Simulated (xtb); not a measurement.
# GFN1-xTB run of C3H5F3O (SMILES CCOC(F)(F)F)

Aim: an optimisation with harmonic vibrations of C3H5F3O. 

The calculation is run with xtb 6.7.1.

9 further runs of the same task are left out: 9 set aside as unsound or not needed.

### Step 1. The system as given

C3H5F3O: 12 atoms, total charge 0, spin state singlet. As SMILES, `CCOC(F)(F)F`. Geometry: relaxed at PBE0-D4/def2-TZVP. This is one conformer, not always the lowest. The run starts from this shape.

Bond lengths: C1–C2 1.504 Å, C2–O3 1.437 Å, O3–C4 1.332 Å, C4–F5 1.343 Å, C4–F6 1.343 Å, C4–F7 1.323 Å, C1–H8 1.092 Å, C1–H9 1.091 Å, C1–H10 1.091 Å, C2–H11 1.093 Å, C2–H12 1.093 Å. Some angles: C1–C2–O3 107.4°, C2–O3–C4 116.1°, O3–C4–F5 112.8°, O3–C4–F6 112.8°, O3–C4–F7 108.5°, F5–C4–F6 106.3°, F5–C4–F7 108.1°, F6–C4–F7 108.1°, C1–C2–H11 111.4°, C1–C2–H12 111.4°.

### Step 2. An optimisation with harmonic vibrations at GFN1-xTB

Input file struc.xyz:

```xyz
12

C     -0.06160000    -1.80800000     0.05800000
C      0.08080000    -0.40220000    -0.45580000
O     -0.11390000     0.48360000     0.65820000
C     -0.01300000     1.78620000     0.39630000
F      1.19610000     2.12990000    -0.07620000
F     -0.90620000     2.20490000    -0.51470000
F     -0.22270000     2.45740000     1.51750000
H      0.07930000    -2.51380000    -0.76280000
H     -1.05360000    -1.96690000     0.48380000
H      0.68430000    -2.01780000     0.82620000
H     -0.66770000    -0.17880000    -1.22060000
H      1.07520000    -0.22970000    -0.87600000
```

Command:

```bash
xtb struc.xyz --gfn 1 --ohess vtight | tee struc.out
```

What it wrote:

```text
* xtb version 6.7.1
[...]
          :  # basis functions                  38          :
[...]
          :  # electrons                        44          :
[...]
          :  Hamiltonian                  GFN1-xTB          :
[...]
          :  net charge                          0          :
          :  unpaired electrons                  0          :
[...]
   *** convergence criteria satisfied after 9 iterations ***
[...]
   *** GEOMETRY OPTIMIZATION CONVERGED AFTER 7 ITERATIONS ***
[...]
   *** convergence criteria satisfied after 3 iterations ***
[...]
         ::                     SUMMARY                     ::
         :::::::::::::::::::::::::::::::::::::::::::::::::::::
         :: total energy             -29.194187004959 Eh    ::
         :: gradient norm              0.000019563205 Eh/a0 ::
         :: HOMO-LUMO gap              9.620166133195 eV    ::
         ::.................................................::
         :: SCC energy               -29.334155326447 Eh    ::
         :: -> electrostatic           0.098453308430 Eh    ::
         :: repulsion energy           0.143154670465 Eh    ::
         :: dispersion energy         -0.003186348977 Eh    ::
         :: halogen bond corr.         0.000000000000 Eh    ::
         :: add. restraining           0.000000000000 Eh    ::
         :: total charge              -0.000000000000 e     ::
         :::::::::::::::::::::::::::::::::::::::::::::::::::::
[...]
        22        2.0000           -0.5008516             -13.6289 (HOMO)
        23                         -0.1473170              -4.0087 (LUMO)
[...]
     #   Z sym  total        # sym  WBO       # sym  WBO       # sym  WBO
 ---------------------------------------------------------------------------
     1   6 C    3.993 --     2 C    1.020     8 H    0.986    10 H    0.985
                             9 H    0.985
     2   6 C    3.868 --     1 C    1.020    12 H    0.977    11 H    0.977
                             3 O    0.867
     3   8 O    2.083 --     4 C    1.054     2 C    0.867
     4   6 C    3.806 --     3 O    1.054     7 F    0.939     6 F    0.899
                             5 F    0.899
     5   9 F    1.046 --     4 C    0.899
     6   9 F    1.046 --     4 C    0.899
     7   9 F    1.074 --     4 C    0.939
     8   1 H    1.002 --     1 C    0.986
     9   1 H    1.002 --     1 C    0.985
    10   1 H    1.002 --     1 C    0.985
[...]
 projected vibrational frequencies (cm⁻¹)
eigval :       -0.00    -0.00    -0.00     0.00     0.00     0.00
eigval :       32.59    78.32   156.85   187.86   330.38   397.80
eigval :      400.32   548.58   571.05   626.37   812.77   844.38
eigval :      957.30  1047.03  1081.41  1116.02  1161.29  1161.88
eigval :     1227.06  1257.97  1347.86  1385.36  1456.61  1458.09
eigval :     1471.69  2991.25  3010.74  3045.49  3095.28  3099.34
 reduced masses (amu)
   1: 15.43   2: 14.87   3: 16.28   4: 15.84   5: 14.42   6: 14.13   7:  8.98   8: 13.03
[...]
         ::                  THERMODYNAMIC                  ::
         :::::::::::::::::::::::::::::::::::::::::::::::::::::
         :: total free energy         -29.143760505007 Eh   ::
         ::.................................................::
         :: total energy              -29.194187004959 Eh   ::
         :: zero point energy           0.082831749946 Eh   ::
         :: G(RRHO) w/o ZPVE           -0.032405249994 Eh   ::
         :: G(RRHO) contrib.            0.050426499952 Eh   ::
         :::::::::::::::::::::::::::::::::::::::::::::::::::::
[...]
          | TOTAL ENERGY              -29.194187004959 Eh   |
          | TOTAL ENTHALPY            -29.102833188929 Eh   |
          | TOTAL FREE ENERGY         -29.143760505007 Eh   |
          | GRADIENT NORM               0.000019564013 Eh/α |
[...]
```

Standard error:

```text
normal termination of xtb
```

It also wrote xtbopt.xyz:

```text
12
 energy: -29.194187004959 gnorm: 0.000019563205 xtb: 6.7.1
C           -0.06217385282343       -1.82177960893286        0.05728520192970
C            0.08352883065424       -0.40538764889788       -0.46694604226385
O           -0.11273920728609        0.48466318226964        0.65394406440910
C           -0.01574043458325        1.78647397003460        0.40906457785923
F            1.19358126668522        2.13628644457576       -0.07176045792852
F           -0.90840113938834        2.21116464390913       -0.50676452148388
F           -0.22157620522757        2.47612823017153        1.52277811897327
H            0.07840881208380       -2.52807162449555       -0.75956827337430
H           -1.05405671956499       -1.96132118871828        0.48527103022365
H            0.68268132913859       -2.01284814456323        0.82875007554878
H           -0.67006378173471       -0.18440685974054       -1.23302675117357
H            1.08355093135246       -0.23610173961649       -0.88512719515840
```

Run time: 0.61 s. Hardware: 1 thread of Intel Xeon Platinum 8488C (Sapphire Rapids), shared host.

### Step 3. What came out

At GFN1-xTB:

```
                   quantity         value
    total energy at the end  -29.19419 Eh
              dipole moment        3.10 D
                HOMO energy     -13.63 eV
                LUMO energy      -4.01 eV
              HOMO–LUMO gap       9.62 eV
          dispersion energy  -8.37 kJ/mol
 lowest harmonic wavenumber       33 cm⁻¹
highest harmonic wavenumber     3099 cm⁻¹
          zero-point energy  217.5 kJ/mol
```

**Reading.** At the final geometry: Bond lengths: C1–C2 1.517 Å, C2–O3 1.445 Å, O3–C4 1.328 Å, C4–F5 1.348 Å, C4–F6 1.348 Å, C4–F7 1.326 Å, C1–H8 1.089 Å, C1–H9 1.089 Å, C1–H10 1.089 Å, C2–H11 1.097 Å, C2–H12 1.097 Å. Some angles: C1–C2–O3 107.1°, C2–O3–C4 116.8°, O3–C4–F5 112.7°, O3–C4–F6 112.7°, O3–C4–F7 110.1°, F5–C4–F6 105.7°, F5–C4–F7 107.7°, F6–C4–F7 107.7°, C1–C2–H11 111.3°, C1–C2–H12 111.3°. All 30 modes are real, so the shape is a minimum at this level. Mulliken charges run from -0.43 on O3 to +0.82 on C4.
